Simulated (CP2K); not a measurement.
# B3NH5Cl (SMILES BB(Cl)BN): GFN1-xTB

What is the energy change on altering one bond length of B3NH5Cl at GFN1-xTB? 

The calculation is run with CP2K 2026.2.

5 further runs of the same task are left out: 1 that didn't finish, 4 set aside as unsound or not needed.

### Step 1. Starting point

B3NH5Cl: 10 atoms, total charge 0, spin state singlet. SMILES: `BB(Cl)BN`. The shape is that of a GFN2-xTB optimisation. This is one conformer, not always the lowest.

Bond lengths: B1–B2 1.618 Å, B2–Cl3 1.733 Å, B2–B4 1.688 Å, B4–N5 1.382 Å, B1–H6 1.175 Å, B1–H7 1.173 Å, B4–H8 1.179 Å, N5–H9 1.008 Å, N5–H10 1.007 Å. Some angles: B1–B2–Cl3 128.3°, B1–B2–B4 114.5°, Cl3–B2–B4 117.1°, B2–B4–N5 122.9°, B2–B1–H6 122.2°, B2–B1–H7 122.5°, B2–B4–H8 121.1°, N5–B4–H8 116.1°, B4–N5–H9 124.1°, B4–N5–H10 123.9°.

### Step 2. The energy at GFN1-xTB

Input file run.inp:

```
&GLOBAL
   PROJECT run
   RUN_TYPE ENERGY
   PRINT_LEVEL MEDIUM
&END GLOBAL
&FORCE_EVAL
   METHOD Quickstep
   &DFT
      CHARGE 0
      MULTIPLICITY 1
      &QS
         METHOD XTB
         EPS_DEFAULT 1.0E-10
         &XTB
            GFN_TYPE 1
            CHECK_ATOMIC_CHARGES F
         &END XTB
      &END QS
      &POISSON
         PERIODIC NONE
         POISSON_SOLVER ANALYTIC
      &END POISSON
      &SCF
         SCF_GUESS ATOMIC
         EPS_SCF 1.0E-06
         MAX_SCF 40
         &OT ON
            MINIMIZER DIIS
            PRECONDITIONER FULL_ALL
         &END OT
         &OUTER_SCF
            EPS_SCF 1.0E-06
            MAX_SCF 5
         &END OUTER_SCF
      &END SCF
      &PRINT
         &MOMENTS
            PERIODIC F
            REFERENCE COM
            MAX_MOMENT 1
         &END MOMENTS
         &MO_CUBES
            NLUMO 3
            NHOMO -1
            WRITE_CUBE F
         &END MO_CUBES
         &HIRSHFELD OFF
         &END HIRSHFELD
      &END PRINT
   &END DFT
   &SUBSYS
      &CELL
         ABC [angstrom] 19.7 19.1 20.6
         PERIODIC NONE
      &END CELL
      &COORD
         UNIT bohr
         B     -2.3892185     0.8381691     2.5505445
         B      0.5453939     0.7798900     1.6915883
         Cl     3.0588619     2.4753523     2.9298881
         B      1.1851984    -1.2292290    -0.7022600
         N      1.0032934    -0.5424270    -3.2153312
         H     -3.8809116     2.1640199     1.5788095
         H     -3.2506124    -0.6514075     3.9478646
         H      1.8277620    -3.3244062    -0.3039813
         H      1.4135718    -1.7002055    -4.6708550
         H      0.4866612     1.1902629    -3.8062486
      &END COORD
      &TOPOLOGY
         &CENTER_COORDINATES
         &END CENTER_COORDINATES
      &END TOPOLOGY
   &END SUBSYS
&END FORCE_EVAL
```

Command:

```sh
$ OMP_NUM_THREADS=1 cp2k.psmp -i run.inp -o run.out
```

Standard output:

```text
CP2K| version string:                                       CP2K version 2026.2
[...]
 GLOBAL| Method name                                                        CP2K
[...]
 GLOBAL| Run type                                                         ENERGY
[...]
                             - Atoms:                                         10
[...]
                             - Spherical basis functions:                     35
[...]
 Number of electrons:                                                         26
[...]
     1 OT DIIS     0.15E+00    0.0     0.03143476       -14.3616572635 -1.44E+01
[...]
     8 OT DIIS     0.15E+00    0.0     0.00000065       -14.3853337926 -4.03E-10
  *** SCF run converged in     8 steps ***
[...]
 TB_DIPOLE| Moment [Debye]         -0.55085685      -0.38332859      -2.19613305
 TB_DIPOLE| Derivative [a.u.]       0.00000000       0.00000000       0.00000000
[...]
 ENERGY| Total FORCE_EVAL ( QS ) energy [hartree]            -14.385333792555798
[...]
```

Run time: 0.6 s. Hardware: 1 thread of Arm Neoverse N1, shared host; peak memory 0.15 GiB.

### Step 3. The distorted shape

Input file run.inp:

```
&global
  project_name run
  run_type ENERGY
  print_level MEDIUM
&end global

&force_eval
  method QUICKSTEP
  &dft
    &qs
      method XTB
      eps_default 1.0E-10
      &xtb
        gfn_type 1
        check_atomic_charges F
      &end xtb
    &end qs
    &poisson
      periodic NONE
      poisson_solver ANALYTIC
    &end poisson
    &scf
      scf_guess ATOMIC
      eps_scf 1.0E-06
      max_scf 40
      &ot
        minimizer DIIS
        preconditioner FULL_ALL
      &end ot
      &outer_scf
        eps_scf 1.0E-06
        max_scf 5
      &end outer_scf
    &end scf
    &print
      &moments
        periodic F
        reference COM
        max_moment 1
      &end moments
      &mo_cubes
        nlumo 3
        nhomo -1
        write_cube F
      &end mo_cubes
      &hirshfeld OFF
      &end hirshfeld
    &end print
  &end dft
  &subsys
    &cell
      abc 19.7 19.7 21.3
      periodic NONE
    &end cell
    &coord
      UNIT bohr
      B     -2.7731145     2.0436840     3.9869064
      B      0.1614979     1.9854048     3.1279503
      Cl     2.6749659     3.6808671     4.3662500
      B      1.1851984    -1.2292290    -0.7022600
      N      1.0032934    -0.5424270    -3.2153312
      H     -4.2648076     3.3695347     3.0151714
      H     -3.6345084     0.5541074     5.3842266
      H      1.8277620    -3.3244062    -0.3039813
      H      1.4135718    -1.7002055    -4.6708550
      H      0.4866612     1.1902629    -3.8062486
    &end coord
    &topology
      &center_coordinates
      &end center_coordinates
    &end topology
  &end subsys
&end force_eval
```

Command:

```sh
$ OMP_NUM_THREADS=1 cp2k.psmp -i run.inp -o run.out
```

Standard output:

```text
CP2K| version string:                                       CP2K version 2026.2
[...]
 GLOBAL| Method name                                                        CP2K
[...]
 GLOBAL| Run type                                                         ENERGY
[...]
                             - Atoms:                                         10
[...]
                             - Spherical basis functions:                     35
[...]
 Number of electrons:                                                         26
[...]
     1 OT DIIS     0.15E+00    0.0     0.03156043       -14.2661678387 -1.43E+01
[...]
     9 OT DIIS     0.15E+00    0.0     0.00000079       -14.2888785300 -7.08E-10
  *** SCF run converged in     9 steps ***
[...]
 TB_DIPOLE| Moment [Debye]          0.05160274      -0.65690042      -2.67722435
 TB_DIPOLE| Derivative [a.u.]       0.00000000       0.00000000       0.00000000
[...]
 ENERGY| Total FORCE_EVAL ( QS ) energy [hartree]            -14.288878529971537
[...]
```

Run time: 0.62 s. Hardware: 1 thread of Arm Neoverse N1, shared host; peak memory 0.15 GiB.

### Step 4. What came out

At GFN1-xTB:

```
                                                         quantity         value
                                        first shape: total energy  -14.38533 Eh
           first shape: dipole moment (from atomic charges alone)        2.30 D
                                         first shape: HOMO energy     -10.76 eV
                                   first shape: dispersion energy  -8.58 kJ/mol
                                    distorted shape: total energy  -14.28888 Eh
       distorted shape: dipole moment (from atomic charges alone)        2.76 D
                                     distorted shape: HOMO energy      -9.85 eV
                               distorted shape: dispersion energy  -8.45 kJ/mol
energy change with the B2–B4 bond stretched from 1.688 to 2.701 Å      2.625 eV
```

What this shows: With the B2–B4 bond stretched from 1.688 to 2.701 Å the energy rises by 2.62 eV (253 kJ/mol). The first shape isn't relaxed at this level, so the change isn't measured from a minimum. The dipole (first shape) comes from point charges on the atoms alone, without atomic dipoles, so it is partial. The dipole (distorted shape) comes from point charges on the atoms alone, without atomic dipoles, so it is partial.
